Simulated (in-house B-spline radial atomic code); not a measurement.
**Cf⁹³⁺: excited configurations**

Aim: the energies of several excited configurations of Cf⁹³⁺ above a reference configuration, each from its own self-consistent run.

Program: in-house B-spline radial atomic code version 1. Level of theory: Dirac-Hartree-Fock, average of configuration, Fermi nucleus, basis-set limit. These are calculated values, not measurements, unless marked.

## Step 1: Starting point

```
element       : californium (Z = 98)
charge        : +93
electrons     : 5
configuration : [He] 2s2 2p1
Hamiltonian   : Dirac-Coulomb
nucleus       : Fermi, rms radius 5.843 fm
```

The outer shells:

[He] 2s2 2p1
```
[He] core
2s [↑↓]
2p [↑ ][  ][  ]
```

The boxes draw the filling by Hund's rule, which heavy ions in jj coupling don't follow; these runs average over all states of the configuration.

Settings of the run:

```ini
Z = 98
electrons = 5.0
configuration = [He] 2s2 2p1
hamiltonian = dirac
method = hf
spin_polarised = False
nucleus = fermi
rms_radius = 5.843482606682491
mass_number = 251
atomic_mass = 251.079587171
speed_of_light = 137.035999084
```

The reference is known from an earlier run: -15243.947947 hartree in all. Up to eight levels, counted from the top:

| orbital | occupation | energy (eV) | <r> (bohr) |
| --- | --- | --- | --- |
| 1s1/2 | 2 | -149214.9 | 0.01235 |
| 2s1/2 | 2 | -37579.5 | 0.04960 |
| 2p1/2 | 0.333333 | -37219.7 | 0.03953 |
| 2p3/2 | 0.666667 | -31544.1 | 0.04973 |

## Step 2: Run with [He] 2s1 2p1 6s1

Settings: those of step 1 with these lines changed.

```diff
@@ -2,3 +2,3 @@
 electrons = 5.0
-configuration = [He] 2s2 2p1
+configuration = [He] 2s1 2p1 6s1
 hamiltonian = dirac
```

Results of the run (chosen fields of its result record, rounded):

```text
{
  "status": "converged",
  "scf [iteration, energy, orbital gradient]": [
    [1, -13988.9310213, 19.1],
    [2, -13997.9685711, 2.08],
    [3, -13997.96556, 0.897],
    [4, -13997.9651778, 0.377],
    [5, -13997.9653643, 0.0649],
    [6, -13997.9653857, 0.00806],
    [7, -13997.9653869, 0.00853],
    [8, -13997.965387, 0.00056],
    [9, -13997.965387, 0.000165],
    [10, -13997.965387, 1.86e-05],
    [11, -13997.965387, 2.14e-06],
    [12, -13997.965387, 4.51e-07]
  ],
  "energy [hartree]": {"total": -13997.965387, "kinetic": 19633.6721602, "nuclear": -33842.6859881, "coulomb": 296.372103318, "exact_exchange": -85.3236624078},
  "breit [hartree]": {"gaunt": 19.36943, "retardation": -0.6911697, "frequency_dependence": -0.1696256},
  "qed [hartree]": {"self_energy": 37.28398, "uehling": -10.77184, "wichmann_kroll": 0.6117397},
  "recoil [hartree]": 0.02819112,
  "total_with_corrections [hartree]": -13952.304686,
  "orbitals [hartree, bohr; first row names the columns]": [
    ["name", "occ", "eps", "<r>"],
    ["1s1/2", 2.0, -5505.9033, 0.01235],
    ["2s1/2", 1.0, -1394.3611, 0.050071],
    ["2p1/2", 0.33333, -1383.7081, 0.039362],
    ["2p3/2", 0.66667, -1173.0662, 0.049521],
    ["6s1/2", 1.0, -137.46915, 0.51976]
  ],
  "sum_r [bohr^k]": {"-1": 345.5484, "1": 0.6406657, "2": 0.3096254},
  "energy_minus_base [hartree]": 1245.98256,
  "energy_minus_base_with_corrections [hartree]": 1241.77109
}
```

It took 0.32 s on 1 thread, shared host.

energy_minus_base is the energy less that of the reference run.

## Step 3: Run with [He] 2s2 3d1

Settings: those of step 2 with these lines changed.

```diff
@@ -2,3 +2,3 @@
 electrons = 5.0
-configuration = [He] 2s1 2p1 6s1
+configuration = [He] 2s2 3d1
 hamiltonian = dirac
```

Main fields:

```text
{
  "status": "converged",
  "scf [iteration, energy, orbital gradient]": [
    [1, -14511.1199299, 14.3],
    [2, -14519.8358194, 0.0428],
    [3, -14519.8358873, 0.0216],
    [4, -14519.8359045, 0.011],
    [5, -14519.8359104, 0.000134],
    [6, -14519.8359104, 5.53e-07]
  ],
  "energy [hartree]": {"total": -14519.8359104, "kinetic": 20578.3783127, "nuclear": -35339.1663752, "coulomb": 345.874823632, "exact_exchange": -104.922671509},
  "breit [hartree]": {"gaunt": 19.18207, "retardation": -0.4777013, "frequency_dependence": 0.06825595},
  "qed [hartree]": {"self_energy": 39.83989, "uehling": -11.55288, "wichmann_kroll": 0.6526511},
  "recoil [hartree]": 0.03172417,
  "total_with_corrections [hartree]": -14472.0918909,
  "orbitals [hartree, bohr; first row names the columns]": [
    ["name", "occ", "eps", "<r>"],
    ["1s1/2", 2.0, -5499.2463, 0.012344],
    ["2s1/2", 2.0, -1387.8927, 0.049463],
    ["3d3/2", 0.4, -513.22045, 0.10403],
    ["3d5/2", 0.6, -498.86274, 0.1087]
  ],
  "sum_r [bohr^k]": {"-1": 360.8359, "1": 0.2304455, "2": 0.01948983},
  "energy_minus_base [hartree]": 724.112036,
  "energy_minus_base_with_corrections [hartree]": 721.983883
}
```

Run time: 0.16 s. Hardware: 1 thread, shared host.

Radial density 4πr²n(r) and radial functions P(r) = rR(r):

| r (bohr) | 4πr²n | 2s1/2 | 3d5/2 |
| --- | --- | --- | --- |
| 0.000863 | 25.42 | 1.3040 | 0.0001 |
| 0.00119 | 37.57 | 1.5711 | 0.0002 |
| 0.00164 | 53.99 | 1.8602 | 0.0004 |
| 0.00226 | 74.83 | 2.1500 | 0.0011 |
| 0.00311 | 98.63 | 2.3990 | 0.0027 |
| 0.00428 | 121.6 | 2.5407 | 0.0066 |
| 0.00590 | 136.7 | 2.4736 | 0.0161 |
| 0.00813 | 135.0 | 2.0665 | 0.0381 |
| 0.0112 | 111.8 | 1.1921 | 0.0879 |
| 0.0154 | 75.03 | -0.1907 | 0.1945 |
| 0.0213 | 45.09 | -1.9722 | 0.4149 |
| 0.0293 | 39.20 | -3.6302 | 0.8156 |
| 0.0404 | 45.42 | -4.5036 | 1.4645 |
| 0.0556 | 39.53 | -4.0710 | 2.2996 |
| 0.0766 | 23.20 | -2.5917 | 3.0208 |
| 0.106 | 11.82 | -1.0442 | 3.0904 |
| 0.145 | 5.108 | -0.2459 | 2.2636 |
| 0.200 | 0.9980 | -0.0254 | 1.0286 |
| 0.276 | 0.05340 | -0.0009 | 0.2423 |
| 0.380 | 0.0004850 | 0.0000 | 0.0235 |

On the record's full grid the radial density has clear maxima near r = 0.0069, 0.040 bohr.

X-ray form factor of the spherical density:

| sinθ/λ (1/Å) | f (electrons) |
| --- | --- |
| 0 | 5.000 |
| 0.1 | 4.999 |
| 0.2 | 4.994 |
| 0.3 | 4.987 |
| 0.4 | 4.977 |
| 0.6 | 4.949 |
| 0.8 | 4.910 |
| 1 | 4.861 |
| 1.4 | 4.737 |
| 1.8 | 4.583 |
| 2.5 | 4.269 |
| 4 | 3.561 |
| 6 | 2.810 |

## Step 4: [He] 2s2 6g1

Settings: those of step 3 with these lines changed.

```diff
@@ -2,3 +2,3 @@
 electrons = 5.0
-configuration = [He] 2s2 3d1
+configuration = [He] 2s2 6g1
 hamiltonian = dirac
```

Main fields:

```text
{
  "status": "converged",
  "scf [iteration, energy, orbital gradient]": [
    [1, -14130.1044902, 14.3],
    [2, -14138.903352, 0.0482],
    [3, -14138.9033942, 0.0243],
    [4, -14138.9034049, 0.0122],
    [5, -14138.9034086, 9.81e-05],
    [6, -14138.9034086, 4.05e-07]
  ],
  "energy [hartree]": {"total": -14138.9034086, "kinetic": 20174.9262366, "nuclear": -34522.8536083, "coulomb": 313.431110207, "exact_exchange": -104.407147018},
  "breit [hartree]": {"gaunt": 19.09464, "retardation": -0.45939, "frequency_dependence": 0.06264286},
  "qed [hartree]": {"self_energy": 39.82662, "uehling": -11.55518, "wichmann_kroll": 0.6527697},
  "recoil [hartree]": 0.03089187,
  "total_with_corrections [hartree]": -14091.2504173,
  "orbitals [hartree, bohr; first row names the columns]": [
    ["name", "occ", "eps", "<r>"],
    ["1s1/2", 2.0, -5507.5916, 0.012344],
    ["2s1/2", 2.0, -1395.5122, 0.049427],
    ["6g7/2", 0.44444, -123.94611, 0.46109],
    ["6g9/2", 0.55556, -123.45255, 0.46367]
  ],
  "sum_r [bohr^k]": {"-1": 352.5062, "1": 0.5860647, "2": 0.2474094},
  "energy_minus_base [hartree]": 1105.04454,
  "energy_minus_base_with_corrections [hartree]": 1102.82536
}
```

Wall time 0.16 s (1 thread, shared host).

## Step 5: [He] 2s1 2p1 4p1

Settings: those of step 4 with these lines changed.

```diff
@@ -2,3 +2,3 @@
 electrons = 5.0
-configuration = [He] 2s2 6g1
+configuration = [He] 2s1 2p1 4p1
 hamiltonian = dirac
```

Main fields:

```text
{
  "status": "converged",
  "scf [iteration, energy, orbital gradient]": [
    [1, -14151.3784541, 33.1],
    [2, -14160.5786963, 3.23],
    [3, -14160.5622145, 1.44],
    [4, -14160.5588581, 0.614],
    [5, -14160.5600751, 0.124],
    [6, -14160.5603152, 0.0202],
    [7, -14160.5603079, 0.0409],
    [8, -14160.5603156, 0.00987],
    [9, -14160.560316, 0.00137],
    [10, -14160.560316, 0.000355],
    [11, -14160.560316, 0.000111],
    [12, -14160.560316, 1.35e-05],
    [13, -14160.560316, 1.81e-06],
    [14, -14160.560316, 5.45e-07]
  ],
  "energy [hartree]": {"total": -14160.560316, "kinetic": 19815.2247361, "nuclear": -34200.3600563, "coulomb": 310.013210963, "exact_exchange": -85.4382067163},
  "breit [hartree]": {"gaunt": 19.59044, "retardation": -0.7395167, "frequency_dependence": -0.1888867},
  "qed [hartree]": {"self_energy": 37.23634, "uehling": -10.75077, "wichmann_kroll": 0.610788},
  "recoil [hartree]": 0.0282603,
  "total_with_corrections [hartree]": -14114.7736622,
  "orbitals [hartree, bohr; first row names the columns]": [
    ["name", "occ", "eps", "<r>"],
    ["1s1/2", 2.0, -5502.1891, 0.012351],
    ["2s1/2", 1.0, -1393.6838, 0.049432],
    ["2p1/2", 0.33333, -1366.0907, 0.040162],
    ["2p3/2", 0.66667, -1153.3397, 0.050934],
    ["4p1/2", 0.33333, -329.14117, 0.21098],
    ["4p3/2", 0.66667, -305.9294, 0.23029]
  ],
  "sum_r [bohr^k]": {"-1": 349.1976, "1": 0.3453306, "2": 0.06398061},
  "energy_minus_base [hartree]": 1083.38763,
  "energy_minus_base_with_corrections [hartree]": 1079.30211
}
```

Wall time 0.36 s (1 thread, shared host).

## Step 6: Run with [He] 2s1 2p1 5g1

Settings: those of step 5 with these lines changed.

```diff
@@ -2,3 +2,3 @@
 electrons = 5.0
-configuration = [He] 2s1 2p1 4p1
+configuration = [He] 2s1 2p1 5g1
 hamiltonian = dirac
```

Main fields:

```text
{
  "status": "converged",
  "scf [iteration, energy, orbital gradient]": [
    [1, -14031.8620899, 18.9],
    [2, -14040.9016365, 0.11],
    [3, -14040.9019235, 0.0546],
    [4, -14040.9019942, 0.0271],
    [5, -14040.9020173, 0.000215],
    [6, -14040.9020173, 2.29e-07]
  ],
  "energy [hartree]": {"total": -14040.9020173, "kinetic": 19649.735307, "nuclear": -33906.1203156, "coulomb": 300.664891281, "exact_exchange": -85.1819000012},
  "breit [hartree]": {"gaunt": 19.308, "retardation": -0.6817225, "frequency_dependence": -0.1708247},
  "qed [hartree]": {"self_energy": 37.18388, "uehling": -10.74321, "wichmann_kroll": 0.610227},
  "recoil [hartree]": 0.0282859,
  "total_with_corrections [hartree]": -13995.367378,
  "orbitals [hartree, bohr; first row names the columns]": [
    ["name", "occ", "eps", "<r>"],
    ["1s1/2", 2.0, -5504.9079, 0.01235],
    ["2s1/2", 1.0, -1395.5804, 0.049416],
    ["2p1/2", 0.33333, -1382.5449, 0.039358],
    ["2p3/2", 0.66667, -1171.8539, 0.049517],
    ["5g7/2", 0.44444, -178.4107, 0.28769],
    ["5g9/2", 0.55556, -177.56086, 0.29003]
  ],
  "sum_r [bohr^k]": {"-1": 346.1951, "1": 0.409239, "2": 0.09724513},
  "energy_minus_base [hartree]": 1203.04593,
  "energy_minus_base_with_corrections [hartree]": 1198.7084
}
```

Wall time 0.26 s (1 thread, shared host).

## Step 7: All configurations in order

| net move | configuration | energy above the reference (eV) | with Breit, QED, recoil (eV) | largest <r> (bohr) |
| --- | --- | --- | --- | --- |
| 2p → 3d | [He] 2s2 3d1 | 19704.1 | 19646.2 | 0.109 |
| 2s → 4p | [He] 2s1 2p1 4p1 | 29480.5 | 29369.3 | 0.230 |
| 2p → 6g | [He] 2s2 6g1 | 30069.8 | 30009.4 | 0.464 |
| 2s → 5g | [He] 2s1 2p1 5g1 | 32736.5 | 32618.5 | 0.290 |
| 2s → 6s | [He] 2s1 2p1 6s1 | 33904.9 | 33790.3 | 0.520 |

Quantum defects of the promoted electron, δ = n − ζ/√(−2ε) with ζ = 94 and ε its orbital energy in hartree:

| promotion | δ |
| --- | --- |
| 2p → 3d | 0.041 |
| 2s → 4p | 0.247 |
| 2p → 6g | 0.023 |
| 2s → 5g | 0.017 |
| 2s → 6s | 0.331 |

What this shows: At the bottom stands 2p → 3d (19704.1 eV), at the top 2s → 6s (33904.9 eV). Of those tabulated, the defect is largest for 6s (0.33) and least for 5g (0.02); at this charge much of the defect is relativistic. Two partly filled shells share a symmetry and can mix in the average, which may lower the energy, for: 2s → 4p; 2s → 6s. These are averages over configurations, without correlation, not spectroscopic levels.
